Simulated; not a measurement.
Debugging a comparison of dispersion corrections of C2H6O2Se, SMILES CC(O)(O)[SeH] (Python API).

Script `run_disp.py`:
```python
# -*- coding: utf-8 -*-
'''Size of D3 and D4 in C2H6O2Se.'''

import dft as az


def main():
    geometry = (
        az.Crystal.molecule()
        .atom('C', (-0.9498, 0.0458, 0.4157))
        .atom('C', (0.4778, -0.1696, 0.0905))
        .atom('O', (1.093, -0.6632, 1.2205))
        .atom('O', (1.1878, 1.0307, -0.324))
        .atom('Se', (0.6339, -1.5263, -1.3331))
        .atom('H', (-1.0936, 0.8815, 1.1927))
        .atom('H', (-1.5054, 0.447, -0.4993))
        .atom('H', (-1.4424, -0.8268, 0.754))
        .atom('H', (1.1618, 0.089, 1.9419))
        .atom('H', (0.6849, 1.3081, -1.1435))
        .atom('H', (-0.1826, -0.6731, -2.2947))
    )

    calculation = geometry.calculation().basis(gaussian='def2-SVP').stress()
    for name in ['pbe', 'r2scan']:
        for correction in ('d3bj', 'd4'):
            report = calculation.functional(name, dispersion=correction).run(threads=1, pin='off').report
            print(f'{name:8s} {correction:5s} total {report["free_energy_ev"]:.5f} eV, of which dispersion {1000 * report["dispersion"]["energy"]["ev"]:.2f} meV')


if __name__ == '__main__':
    main()
```

`python run_disp.py` gives:
```text
Traceback (most recent call last):
  File "run_disp.py", line 31, in <module>
    main()
    ~~~~^^
  File "run_disp.py", line 26, in main
    report = calculation.functional(name, dispersion=correction).run(threads=1, pin='off').report
             ~~~~~~~~~~~~~~~~~~~~~~~~~~~~~~~~~~~~~~~~~~~~~~~~~~~~~~~^^^^^^^^^^^^^^^^^^^^^^
  ...
dft.RefusalError: invalid value for `basis.gaussian`: such a run doesn't read output.stress; remove what it names
```
(Library frames cut from the traceback.)

Find the fault and give the corrected script.

The fault: a molecule has no stress. Mended:

```diff
--- before
+++ after
@@ -22,3 +22,3 @@
 
-    calculation = geometry.calculation().basis(gaussian='def2-SVP').stress()
+    calculation = geometry.calculation().basis(gaussian='def2-SVP')
     for name in ['pbe', 'r2scan']:
```

The mended script runs so:

```console
$ python run_disp.py
pbe      d3bj  total -71585.39546 eV, of which dispersion -246.16 meV
pbe      d4    total -71585.39171 eV, of which dispersion -242.42 meV
DeckWarning: the engine holds no damping parameters fitted to this dispersion correction and functional, so the run takes those fitted to r2scan beside the three-body term, which d3bj leaves out (hamiltonian.dispersion, under Limitations)
r2scan   d3bj  total -71598.67208 eV, of which dispersion -67.12 meV
r2scan   d4    total -71598.66301 eV, of which dispersion -58.06 meV
```
(Warnings from the package without file and line.)

Notes:
- Total energies depend on the basis set; only differences at equal settings carry meaning.
- The geometry is a force-field or estimated start, not a minimum of this method, and the basis set is short of its limit. D4 holds the three-body term, and d3bj doesn't.
- A dispersion term here runs with damping parameters fitted for another variant or functional.
- Timing: 20 s on 1 thread of Arm Neoverse V2, on a shared host, peak memory 0.24 GiB.
